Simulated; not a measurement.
# B: from a guess to a relaxed structure, part 3 of 4

Aim: relax a trial structure of B and see where it ends.

DFT PBE, scalar-relativistic, plane waves, PAW. Earlier steps stand in the parts before.

### Step 4. Full relaxation

The end of the coarse run is made exact in the group found at a tolerance of 0.06 Å and reduced to its primitive cell.

Input file input.yaml:

```yaml
crystal:
  lattice:
    - [-2.2951580618, 2.4520864096, 3.7382028262]
    - [2.2951580618, -2.4520864096, 3.7382028262]
    - [2.2951580618, 2.4520864096, -3.7382028262]
  atoms:
    - { symbol: B, position: [0.809813828, 0.9942472884, 0.1844334604] }
    - { symbol: B, position: [0.190186172, 0.3746196324, 0.1844334604] }
    - { symbol: B, position: [0.809813828, 0.6253803676, 0.8155665396] }
    - { symbol: B, position: [0.190186172, 0.0057527116, 0.8155665396] }
    - { symbol: B, position: [0.1784952402, 0.6859042184, 0.8643994586] }
    - { symbol: B, position: [0.8215047598, 0.6859042184, 0.5074089783] }
    - { symbol: B, position: [0.8215047598, 0.3140957816, 0.1356005414] }
    - { symbol: B, position: [0.1784952402, 0.3140957816, 0.4925910217] }
    - { symbol: B, position: [0.4304761883, 0.1202792858, 0.3101969024] }
    - { symbol: B, position: [0.5695238117, 0.8797207142, 0.6898030976] }
    - { symbol: B, position: [0.8100823834, 0.1202792858, 0.6898030976] }
    - { symbol: B, position: [0.1899176166, 0.8797207142, 0.3101969024] }
basis:
  ecutwfc: 420
kpoints:
  mp_grid: { grid: [12, 12, 12] }
hamiltonian:
  xc: pbe
scf:
  occupations: { method: gaussian, width: 0.1 }
output:
  forces: true
  stress: true
  eigenvalues: true
relax:
  adjacent_minimum: "off"
  f_tol: 0.01
  max_steps: 80
  cell: { stress_tol: 0.05 }
```

On the command line:

```console
$ dft run input.yaml --threads 1 --pin off --max-ram 2560MiB --backend cpu --events-out ev --progress --plain --runs-dir out
```

Standard output:

```text
Warning: RAYON_NUM_THREADS=1 ignored (pool sized by the plan → 1); use --threads N
Engine: dft, aarch64-unknown-linux-gnu
Pseudopotentials: kind: paw
Pseudopotential: B, paw, valence charge 3, recommended cutoff 420 eV (normal), B.paw
Functional definition: PBE
  parameter kappa = 0.804
  parameter beta = 0.06672455060314922
  exchange = pbe_x(kappa = kappa, mu = beta*pi^2/3)
  correlation = pbe_c(beta = beta)
Crystal: 12 atoms, lattice volume = 84.153 Å³
Basis set: ecut = 420 eV, 1663 PW (Γ), exchange–correlation on 72×72×72 points (8 copies of the dense FFT grid, shifted against one another)
Bands: 30, of which v1, the nominal top of the filled ones, is band 18 counted from 1 (17 counted from 0)
Symmetry: 8 space group operations
Space group: Immm (ITA 71), of the structure as read, at distance tolerance 4.4e-5 Å
k-points: 280 of 1728
Non-local potential: B, projectors of the file, l = 0: 2, l = 1: 2, l = 2: 1
PAW form: soft (Blöchl's): semilocal exchange-correlation on the pseudo side does not see the compensation charge
PAW one-centre angular grid: B, 110 points (default); XC on 64 Gauss nodes
Initial density: superposition of atomic densities (neutral atoms: chi_scale 0, normalization atom), corrected by the library's trained network
Initial wavefunctions: pseudopotential atomic-orbital guess
Functional: x = pbe(κ = 0.804, μ = 0.2195149727645171), c = pbe(β = 0.06672455060314922)
SCF iter   1: F=—  HF=-1865.280938 eV  |F-HF|=—  |Δ(HF+E_count)|=         —  Δρ=6.74e-3  dr2=3.15e-2  ethr=1.77e-3  ⟨swp⟩=5.9  Hψ=41053  notcnv=0  defer=384
preconditioner: auto → Kerker (q_TF=auto, 2.368 Å⁻¹)  [metal: Δε(μ)=0.010 eV  Ē_g=11.885 eV  σ=0.100 eV  W_gap=0.06  n_scr=14 (ndim 8)  ℏωp=24.3 eV  f_vac=0.000  D(μ)=1.83/eV (n_scr^D=14)]
SCF iter   2: F=—  HF=-1865.279399 eV  |F-HF|=—  |Δ(HF+E_count)|=   1.54e-3  Δρ=3.91e-3  dr2=1.19e-2  ethr=8.75e-5  ⟨swp⟩=1.0  Hψ=10640  notcnv=0  defer=564
SCF iter   3: F=—  HF=-1865.277730 eV  |F-HF|=—  |Δ(HF+E_count)|=   1.67e-3  Δρ=4.09e-4  dr2=1.21e-4  ethr=3.31e-5  ⟨swp⟩=2.4  Hψ=12090  notcnv=0  defer=564
SCF iter   4: F=—  HF=-1865.277758 eV  |F-HF|=—  |Δ(HF+E_count)|=   2.80e-5  Δρ=1.53e-4  dr2=1.66e-5  ethr=3.36e-7  ⟨swp⟩=2.2  Hψ=11816  notcnv=0  defer=564
SCF iter   5: F=—  HF=-1865.277762 eV  |F-HF|=—  |Δ(HF+E_count)|=   3.85e-6  Δρ=2.04e-5  dr2=4.46e-7  ethr=4.61e-8  ⟨swp⟩=2.5  Hψ=11898  notcnv=0  defer=564
SCF iter   6: F=-1865.277762 eV  HF=-1865.277762 eV  |F-HF|=3.46e-8  |Δ(HF+E_count)|=   1.19e-7  Δρ=5.45e-6  dr2=6.79e-8  ethr=2.78e-10  ⟨swp⟩=9.9  Hψ=38898  notcnv=0
SCF 1 converged in 6 iterations: F = -1865.277762 eV  dr2 = 6.79e-8
relax step   1: F+E_penalty+E_count = -1865.27776174 eV  Δ(F+E_penalty+E_count) = +0.000e0 eV  max|allowed force component| = 5.126e-2 eV/Å  Δτ_max = 0.0000 Å  P = -0.129 GPa  Ω = 84.153 Å³  (6 SCF iters, dr2 threshold 1.00e-7 eV, accepted)
Crystal: 12 atoms, lattice volume = 84.008 Å³
Initial density: handed on by an earlier stage of this run
Initial wavefunctions: those handed on with the density
iter 1 solved again at ethr=1.09e-6 eV; its pass at ethr=3.10e-3 eV (dr2=3.92e-4 eV) is discarded
SCF iter   1: F=—  HF=-1865.278825 eV  |F-HF|=—  |Δ(HF+E_count)|=         —  Δρ=5.15e-4  dr2=3.73e-4  ethr=1.09e-6  ⟨swp⟩=2.6  Hψ=35951  notcnv=0
preconditioner: auto → Kerker (q_TF=auto, 2.369 Å⁻¹)  [metal: Δε(μ)=0.005 eV  Ē_g=11.884 eV  σ=0.100 eV  W_gap=0.03  n_scr=14 (ndim 8)  ℏωp=24.3 eV  f_vac=0.000  D(μ)=1.80/eV (n_scr^D=14)]
SCF iter   2: F=—  HF=-1865.278749 eV  |F-HF|=—  |Δ(HF+E_count)|=   7.57e-5  Δρ=2.61e-4  dr2=9.15e-5  ethr=1.03e-6  ⟨swp⟩=1.1  Hψ=8419  notcnv=0
SCF iter   3: F=—  HF=-1865.278728 eV  |F-HF|=—  |Δ(HF+E_count)|=   2.13e-5  Δρ=3.97e-5  dr2=1.44e-6  ethr=2.54e-7  ⟨swp⟩=2.6  Hψ=12839  notcnv=0
SCF iter   4: F=-1865.278727 eV  HF=-1865.278727 eV  |F-HF|=1.89e-8  |Δ(HF+E_count)|=   1.41e-7  Δρ=7.92e-6  dr2=9.80e-8  ethr=1.35e-9  ⟨swp⟩=7.0  Hψ=41008  notcnv=0
SCF 2 converged in 4 iterations: F = -1865.278727 eV  dr2 = 9.80e-8
relax step   2: F+E_penalty+E_count = -1865.27872747 eV  Δ(F+E_penalty+E_count) = -9.657e-4 eV  max|allowed force component| = 2.099e-2 eV/Å  Δτ_max = 0.0021 Å  P = +0.010 GPa  Ω = 84.008 Å³  energy of the carried Pulay correction = +3.462e-4 eV  (4 SCF iters, dr2 threshold 4.86e-7 eV, accepted)
Crystal: 12 atoms, lattice volume = 84.010 Å³
iter 1 solved again at ethr=8.08e-8 eV; its pass at ethr=3.10e-3 eV (dr2=2.91e-5 eV) is discarded
SCF iter   1: F=—  HF=-1865.278824 eV  |F-HF|=—  |Δ(HF+E_count)|=         —  Δρ=1.38e-4  dr2=2.75e-5  ethr=8.08e-8  ⟨swp⟩=2.5  Hψ=34791  notcnv=0
preconditioner: auto → Kerker (q_TF=auto, 2.369 Å⁻¹)  [metal: Δε(μ)=0.003 eV  Ē_g=11.885 eV  σ=0.100 eV  W_gap=0.02  n_scr=14 (ndim 8)  ℏωp=24.3 eV  f_vac=0.000  D(μ)=1.81/eV (n_scr^D=14)]
SCF iter   2: F=—  HF=-1865.278817 eV  |F-HF|=—  |Δ(HF+E_count)|=   7.72e-6  Δρ=6.86e-5  dr2=6.51e-6  ethr=7.63e-8  ⟨swp⟩=1.0  Hψ=8400  notcnv=0
SCF iter   3: F=-1865.278815 eV  HF=-1865.278815 eV  |F-HF|=4.72e-8  |Δ(HF+E_count)|=   1.72e-6  Δρ=8.12e-6  dr2=7.50e-8  ethr=3.17e-10  ⟨swp⟩=5.3  Hψ=43403  notcnv=0
SCF 3 converged in 3 iterations: F = -1865.278815 eV  dr2 = 7.50e-8
relax step   3: F+E_penalty+E_count = -1865.27881493 eV  Δ(F+E_penalty+E_count) = -8.746e-5 eV  max|allowed force component| = 1.085e-2 eV/Å  Δτ_max = 0.0005 Å  P = +0.014 GPa  Ω = 84.010 Å³  energy of the carried Pulay correction = +3.424e-4 eV  (3 SCF iters, dr2 threshold 1.14e-7 eV, accepted)
Crystal: 12 atoms, lattice volume = 83.936 Å³
iter 1 solved again at ethr=1.95e-7 eV; its pass at ethr=3.10e-3 eV (dr2=7.02e-5 eV) is discarded
SCF iter   1: F=—  HF=-1865.279004 eV  |F-HF|=—  |Δ(HF+E_count)|=         —  Δρ=2.54e-4  dr2=7.16e-5  ethr=1.95e-7  ⟨swp⟩=2.3  Hψ=33806  notcnv=0
preconditioner: auto → Kerker (q_TF=auto, 2.369 Å⁻¹)  [metal: Δε(μ)=0.016 eV  Ē_g=11.889 eV  σ=0.100 eV  W_gap=0.09  n_scr=14 (ndim 8)  ℏωp=24.3 eV  f_vac=0.000  D(μ)=1.79/eV (n_scr^D=14)]
SCF iter   2: F=—  HF=-1865.278990 eV  |F-HF|=—  |Δ(HF+E_count)|=   1.47e-5  Δρ=1.43e-4  dr2=2.22e-5  ethr=1.95e-7  ⟨swp⟩=1.0  Hψ=8400  notcnv=0
SCF iter   3: F=—  HF=-1865.278983 eV  |F-HF|=—  |Δ(HF+E_count)|=   6.51e-6  Δρ=1.09e-5  dr2=9.40e-8  ethr=6.17e-8  ⟨swp⟩=2.3  Hψ=12217  notcnv=0
SCF iter   4: F=—  HF=-1865.278981 eV  |F-HF|=—  |Δ(HF+E_count)|=   1.68e-6  Δρ=3.81e-6  dr2=1.33e-8  ethr=2.76e-11  ⟨swp⟩=7.2  Hψ=40252  notcnv=0
SCF iter   5: F=-1865.278981 eV  HF=-1865.278981 eV  |F-HF|=4.25e-11  |Δ(HF+E_count)|=   2.73e-9  Δρ=5.84e-7  dr2=4.85e-10  ethr=2.76e-11  ⟨swp⟩=4.0  Hψ=23369  notcnv=0
SCF 4 converged in 5 iterations: F = -1865.278981 eV  dr2 = 4.85e-10
relax step   4: F+E_penalty+E_count = -1865.27898143 eV  Δ(F+E_penalty+E_count) = -1.665e-4 eV  max|allowed force component| = 7.758e-3 eV/Å  Δτ_max = 0.0013 Å  P = +0.088 GPa  Ω = 83.936 Å³  energy of the carried Pulay correction = +5.188e-4 eV  (5 SCF iters, dr2 threshold 9.93e-9 eV, rejected (line search))
Crystal: 12 atoms, lattice volume = 84.003 Å³
iter 1 solved again at ethr=6.09e-8 eV; its pass at ethr=3.10e-3 eV (dr2=2.19e-5 eV) is discarded
SCF iter   1: F=—  HF=-1865.278864 eV  |F-HF|=—  |Δ(HF+E_count)|=         —  Δρ=1.48e-4  dr2=2.19e-5  ethr=6.09e-8  ⟨swp⟩=2.7  Hψ=34975  notcnv=0
preconditioner: auto → Kerker (q_TF=auto, 2.369 Å⁻¹)  [metal: Δε(μ)=0.004 eV  Ē_g=11.885 eV  σ=0.100 eV  W_gap=0.02  n_scr=14 (ndim 8)  ℏωp=24.3 eV  f_vac=0.000  D(μ)=1.80/eV (n_scr^D=14)]
SCF iter   2: F=—  HF=-1865.278858 eV  |F-HF|=—  |Δ(HF+E_count)|=   6.16e-6  Δρ=8.48e-5  dr2=6.94e-6  ethr=6.09e-8  ⟨swp⟩=1.0  Hψ=8400  notcnv=0
SCF iter   3: F=—  HF=-1865.278856 eV  |F-HF|=—  |Δ(HF+E_count)|=   2.38e-6  Δρ=1.08e-5  dr2=1.29e-7  ethr=1.93e-8  ⟨swp⟩=2.6  Hψ=13135  notcnv=0
SCF iter   4: F=—  HF=-1865.278855 eV  |F-HF|=—  |Δ(HF+E_count)|=   1.24e-7  Δρ=2.92e-6  dr2=1.24e-8  ethr=3.58e-10  ⟨swp⟩=2.4  Hψ=12745  notcnv=0
SCF iter   5: F=—  HF=-1865.278855 eV  |F-HF|=—  |Δ(HF+E_count)|=   1.34e-9  Δρ=7.09e-7  dr2=7.07e-10  ethr=3.45e-11  ⟨swp⟩=2.8  Hψ=13593  notcnv=0
SCF iter   6: F=-1865.278855 eV  HF=-1865.278855 eV  |F-HF|=4.55e-13  |Δ(HF+E_count)|=  4.55e-11  Δρ=1.74e-7  dr2=3.50e-11  ethr=1.00e-12  ⟨swp⟩=5.4  Hψ=30734  notcnv=0
SCF 5 converged in 6 iterations: F = -1865.278855 eV  dr2 = 3.50e-11
relax step   5: F+E_penalty+E_count = -1865.27885548 eV  Δ(F+E_penalty+E_count) = -4.055e-5 eV  max|allowed force component| = 3.385e-3 eV/Å  Δτ_max = 0.0008 Å  P = -0.029 GPa  Ω = 84.003 Å³  energy of the carried Pulay correction = +3.578e-4 eV  (6 SCF iters, accepted)
Initial wavefunctions: pseudopotential atomic-orbital guess (no wavefunctions were taken with the density)
iter 1 solved again at ethr=3.37e-7 eV; its pass at ethr=3.10e-3 eV (dr2=1.21e-4 eV) is discarded
SCF iter   1: F=—  HF=-1865.278535 eV  |F-HF|=—  |Δ(HF+E_count)|=         —  Δρ=8.49e-6  dr2=6.30e-9  ethr=3.37e-7  ⟨swp⟩=3.0  Hψ=63988  notcnv=0
eigensolver tolerance schedule: the retry pair's looser diagonalisation over-reported the residual by 19237.43 of it (diagonalisation noise at an unbounded share of the residual, at the tolerance the schedule requests for it); recorded, not acted on — ethr = c·dr2/N_el stays at c = 1.0e-1
SCF iter   2: F=—  HF=-1865.278532 eV  |F-HF|=—  |Δ(HF+E_count)|=   2.79e-6  Δρ=4.62e-6  dr2=1.81e-9  ethr=1.75e-11  ⟨swp⟩=3.0  Hψ=17347  notcnv=0
SCF iter   3: F=-1865.278532 eV  HF=-1865.278532 eV  |F-HF|=8.19e-12  |Δ(HF+E_count)|=   1.10e-8  Δρ=2.13e-7  dr2=1.67e-11  ethr=1.00e-12  ⟨swp⟩=4.7  Hψ=35196  notcnv=0
SCF 6 converged in 3 iterations: F = -1865.278532 eV  dr2 = 1.67e-11
relax step   6: F+E_penalty+E_count = -1865.27853214 eV  Δ(F+E_penalty+E_count) = +3.233e-4 eV  max|allowed force component| = 3.375e-3 eV/Å  Δτ_max = 0.0000 Å  P = -0.034 GPa  Ω = 84.003 Å³  stress off target by 7.01e-2 GPa  SCF on the basis re-selected at this cell (its energy is not comparable with the rows above)  (3 SCF iters)
basis re-selected at this cell: Δ(F+E_penalty+E_count) = +3.233e-4 eV, ΔP = -0.005 GPa vs the last step (what re-selecting the basis moved, of the pressure what is left beyond the Pulay correction that the steps carried, after the strain that the cell walked since its last selection, with what the two solves' SCF thresholds leave and, on support functions, any second-order correction that the steps lacked; it is no measure of the basis error at this ecutwfc). This SCF's stress stands 7.01e-2 GPa from its target on what of the cell is left free (relax.cell.stress_tol is 5.00e-2 GPa) and its largest allowed force component is 3.37e-3 eV/Å (relax.f_tol is 1.00e-2 eV/Å): not within both, so this SCF does not close the relaxation
Crystal: 12 atoms, lattice volume = 83.984 Å³
iter 1 solved again at ethr=1.59e-8 eV; its pass at ethr=3.10e-3 eV (dr2=5.71e-6 eV) is discarded
SCF iter   1: F=—  HF=-1865.278585 eV  |F-HF|=—  |Δ(HF+E_count)|=         —  Δρ=8.11e-5  dr2=5.85e-6  ethr=1.59e-8  ⟨swp⟩=2.6  Hψ=34850  notcnv=0
preconditioner: auto → Kerker (q_TF=auto, 2.369 Å⁻¹)  [metal: Δε(μ)=0.003 eV  Ē_g=11.886 eV  σ=0.100 eV  W_gap=0.02  n_scr=14 (ndim 8)  ℏωp=24.3 eV  f_vac=0.000  D(μ)=1.80/eV (n_scr^D=14)]
SCF iter   2: F=—  HF=-1865.278581 eV  |F-HF|=—  |Δ(HF+E_count)|=   3.45e-6  Δρ=4.60e-5  dr2=1.91e-6  ethr=1.59e-8  ⟨swp⟩=1.0  Hψ=8400  notcnv=0
SCF iter   3: F=—  HF=-1865.278580 eV  |F-HF|=—  |Δ(HF+E_count)|=   6.44e-7  Δρ=4.45e-6  dr2=2.14e-8  ethr=5.32e-9  ⟨swp⟩=2.8  Hψ=13538  notcnv=0
SCF iter   4: F=-1865.278580 eV  HF=-1865.278580 eV  |F-HF|=9.69e-11  |Δ(HF+E_count)|=  9.75e-10  Δρ=1.35e-6  dr2=2.32e-9  ethr=3.41e-11  ⟨swp⟩=5.2  Hψ=31051  notcnv=0
SCF 7 converged in 4 iterations: F = -1865.278580 eV  dr2 = 2.32e-9
relax step   7: F+E_penalty+E_count = -1865.27858049 eV  Δ(F+E_penalty+E_count) = -4.834e-5 eV  max|allowed force component| = 2.556e-3 eV/Å  Δτ_max = 0.0003 Å  P = +0.010 GPa  Ω = 83.984 Å³  energy of the carried Pulay correction = +4.470e-5 eV  (4 SCF iters, dr2 threshold 1.23e-8 eV, accepted)
iter 1 solved again at ethr=3.36e-7 eV; its pass at ethr=3.10e-3 eV (dr2=1.21e-4 eV) is discarded
SCF iter   1: F=—  HF=-1865.278541 eV  |F-HF|=—  |Δ(HF+E_count)|=         —  Δρ=1.49e-6  dr2=1.74e-9  ethr=3.36e-7  ⟨swp⟩=3.1  Hψ=63987  notcnv=0
eigensolver tolerance schedule: the retry pair's looser diagonalisation over-reported the residual by 69643.34 of it (diagonalisation noise at an unbounded share of the residual, at the tolerance the schedule requests for it); recorded, not acted on — ethr = c·dr2/N_el stays at c = 1.0e-1
SCF iter   2: F=—  HF=-1865.278539 eV  |F-HF|=—  |Δ(HF+E_count)|=   2.12e-6  Δρ=1.11e-6  dr2=1.42e-9  ethr=4.82e-12  ⟨swp⟩=3.2  Hψ=18438  notcnv=0
SCF iter   3: F=—  HF=-1865.278539 eV  |F-HF|=—  |Δ(HF+E_count)|=  2.23e-10  Δρ=5.34e-7  dr2=4.20e-10  ethr=3.95e-12  ⟨swp⟩=1.0  Hψ=8400  notcnv=0
SCF iter   4: F=-1865.278539 eV  HF=-1865.278539 eV  |F-HF|=2.50e-12  |Δ(HF+E_count)|=  4.62e-11  Δρ=8.55e-8  dr2=5.43e-12  ethr=1.00e-12  ⟨swp⟩=3.6  Hψ=32321  notcnv=0
SCF 8 converged in 4 iterations: F = -1865.278539 eV  dr2 = 5.43e-12
relax step   8: F+E_penalty+E_count = -1865.27853880 eV  Δ(F+E_penalty+E_count) = +4.169e-5 eV  max|allowed force component| = 2.544e-3 eV/Å  Δτ_max = 0.0000 Å  P = +0.010 GPa  Ω = 83.984 Å³  stress off target by 1.74e-2 GPa  SCF on the basis re-selected at this cell (its energy is not comparable with the rows above)  (4 SCF iters)
basis re-selected at this cell: Δ(F+E_penalty+E_count) = +4.169e-5 eV, ΔP = -0.000 GPa vs the last step (what re-selecting the basis moved, of the pressure what is left beyond the Pulay correction that the steps carried, after the strain that the cell walked since its last selection, with what the two solves' SCF thresholds leave and, on support functions, any second-order correction that the steps lacked; it is no measure of the basis error at this ecutwfc). This SCF's stress stands 1.74e-2 GPa from its target on what of the cell is left free (relax.cell.stress_tol is 5.00e-2 GPa) and its largest allowed force component is 2.54e-3 eV/Å (relax.f_tol is 1.00e-2 eV/Å): within both
SCF converged after 4 iterations
Free energy (F): -1865.278539 eV
Harris-Foulkes:  -1865.278539 eV  (|F-HF|=2.50e-12)
Internal energy: -1865.269516 eV  (E = F + TS)
E sigma→0 (E₀):  -1865.274027 eV
Entropy (-TS):   -0.009023 eV (-0.752 meV/atom)
Fermi energy:    10.761481 eV
--- Per-component energies (eV) ---
  E_band       = 118.040862
  E_kinetic    = 592.852808
  E_local      = -289.396957  (includes V_loc(G=0)·N_el)
  E_nonlocal   = 136.130758
  E_hartree    = 85.098292
  E_xc         = -387.252542
  E_vxc        = -460.063099  (∫ρ·V_xc dr)
  E_paw        = -942.812430  (= ΣΔE_a)
  E_vpaw       = -31.679191  (= ΣTr[D̂ρ^β])
  E_aug_tail   = -0.000032  (compensation charges beyond the density's cutoff)
  E_ewald      = -1059.889413
  E_smearing   = -0.009023  (= −TS)
  E_closure    = -0.000000  (closes the sum)
  Σ components = -1865.278539   (vs F -1865.278539, Δ=0.00e0)
--- Forces (eV/Å), atoms counted from 1 ---
  atom   1  B     -0.00254435    -0.00000000    -0.00078460
  atom   2  B     -0.00254435     0.00000000     0.00078460
  atom   3  B      0.00254435     0.00000000    -0.00078460
  atom   4  B      0.00254435    -0.00000000     0.00078460
  atom   5  B      0.00142082    -0.00082524     0.00000000
  atom   6  B      0.00142082     0.00082524     0.00000000
  atom   7  B     -0.00142082     0.00082524    -0.00000000
  atom   8  B     -0.00142082    -0.00082524     0.00000000
  atom   9  B      0.00000000    -0.00130106    -0.00152411
  atom  10  B      0.00000000     0.00130106     0.00152411
  atom  11  B      0.00000000     0.00130106    -0.00152411
  atom  12  B      0.00000000    -0.00130106     0.00152411
  max |Σ_I F_I| component: 1.73e-17 eV/Å
--- Stress (GPa, compression-positive) ---
        0.011408       0.000000       0.000000
        0.000000       0.017411       0.000000
        0.000000       0.000000       0.000627
  P = ⅓ Tr σ = 0.0098 GPa (0.098 kbar)
--- Band table (eV; the first three rows and the last of 280) ---
  k-point 0: bands = ["-6.6797", "-0.6277", "-0.4777", "-0.1011", "-0.0722", "0.9145", "0.9340", "2.0766", "2.0902", "2.6796", "3.3256", "4.2001", "5.8102", "6.2517", "7.1962", "9.1285", "9.3816", "11.5813", "11.7947", "12.9800", "13.1567", "14.6395", "14.9376", "15.6544", "16.4816", "16.8250", "16.9999", "17.4353", "17.9823", "18.9604"]
  k-point 1: bands = ["-6.6206", "-0.9482", "-0.7494", "-0.5925", "0.5350", "0.8658", "1.4232", "1.8374", "2.0926", "3.0936", "3.2083", "4.3719", "5.8782", "6.3058", "7.4442", "8.8263", "9.0772", "11.4541", "11.8961", "12.9613", "13.2896", "14.2686", "15.2271", "15.6339", "16.2551", "16.7732", "16.9517", "17.7396", "17.8424", "19.1795"]
  k-point 2: bands = ["-6.4456", "-1.5228", "-1.2690", "-1.0148", "0.5333", "1.3177", "1.9408", "1.9666", "2.2527", "2.8155", "4.0141", "4.8871", "6.0748", "6.4982", "7.7705", "8.1900", "8.3073", "11.3319", "12.0120", "12.3021", "13.8249", "14.1472", "15.4321", "15.5328", "16.0716", "16.1318", "17.0556", "17.2559", "18.4913", "19.1474"]
  k-point 279: bands = ["-5.6060", "-3.6100", "-1.7449", "-1.1052", "-1.0931", "0.2239", "3.9042", "4.7680", "5.0807", "5.2299", "5.4795", "5.6746", "5.6882", "5.9283", "6.8722", "7.6442", "7.8908", "8.8867", "9.5485", "10.7460", "11.3206", "11.5965", "15.0626", "15.9521", "15.9923", "16.8690", "17.1337", "17.6065", "18.3072", "18.8645"]
--- Relaxed structure (6 steps of the walk, 5 accepted, 2 SCFs on fresh bases) ---
  F+E_penalty+E_count = -1865.27853880 eV   max|allowed force component| = 2.544e-3 eV/Å   (the final SCF, on the basis selected at the relaxed cell)
  cell:  # Å, volume = 83.9838 Å³
    - [-2.296744743822143, 2.4492672973039364, 3.7323868488423892]
    - [2.296744743822143, -2.4492672973039364, 3.7323868488423892]
    - [2.296744743822143, 2.4492672973039364, -3.7323868488423892]
  atoms:
    - { symbol: B, position: [0.80949606627381, 0.9937879321705472, 0.18429186589673713] }
    - { symbol: B, position: [0.19050393372618962, 0.37479579962292675, 0.18429186589673716] }
    - { symbol: B, position: [0.8094960662738102, 0.625204200377073, 0.8157081341032628] }
    - { symbol: B, position: [0.19050393372618973, 0.0062120678294526055, 0.8157081341032628] }
    - { symbol: B, position: [0.17894110210835848, 0.6859949395394004, 0.8649360416477588] }
    - { symbol: B, position: [0.8210588978916414, 0.6859949395394002, 0.5070538374310417] }
    - { symbol: B, position: [0.8210588978916413, 0.3140050604605996, 0.13506395835224122] }
    - { symbol: B, position: [0.17894110210835842, 0.31400506046059967, 0.49294616256895807] }
    - { symbol: B, position: [0.4308787394800526, 0.12036178315203983, 0.31051695632801285] }
    - { symbol: B, position: [0.5691212605199472, 0.8796382168479601, 0.689483043671987] }
    - { symbol: B, position: [0.8098448268240269, 0.12036178315203991, 0.6894830436719871] }
    - { symbol: B, position: [0.19015517317597286, 0.87963821684796, 0.3105169563280128] }
```

Run time: 4.6 min. Hardware: 1 thread of Arm Neoverse V2, shared host; peak memory 0.77 GiB.

Relaxation path:

| step | energy from step 1 (eV/cell) | largest force component (eV/Å) | pressure (GPa) | volume (Å³) |
| --- | --- | --- | --- | --- |
| 1 | 0.0000 | 0.0513 | -0.13 | 84.15 |
| 2 | -0.0010 | 0.0210 | 0.01 | 84.01 |
| 3 | -0.0011 | 0.0108 | 0.01 | 84.01 |
| 4 | -0.0012 | 0.0078 | 0.09 | 83.94 |
| 5 | -0.0011 | 0.0034 | -0.03 | 84.00 |
| 6 | -0.0008 | 0.0034 | -0.03 | 84.00 |
| 7 | -0.0008 | 0.0026 | 0.01 | 83.98 |
| 8 | -0.0008 | 0.0025 | 0.01 | 83.98 |

Step 1 is the start. Steps 6, 8 each repeat the geometry before them on a plane-wave basis chosen anew, so the energy can jump there without any move. Step 4 was tried and not accepted.

Lengths and angles in the start's conventional setting:

|  | before | after | change |
| --- | --- | --- | --- |
| a (Å) | 4.590 | 4.593 | +0.1 % |
| b (Å) | 4.904 | 4.899 | -0.1 % |
| c (Å) | 7.476 | 7.465 | -0.2 % |
| volume (Å³/atom) | 7.01 | 7.00 | -0.2 % |
| shortest distance (Å) | 1.693 | 1.693 | 0.0 % |
| space group (0.01 Å) | Immm | Immm | same |

Forces and stress were held to the start's 8 operations: a distortion of lower symmetry was not tested.

[end of part 3 of 4]
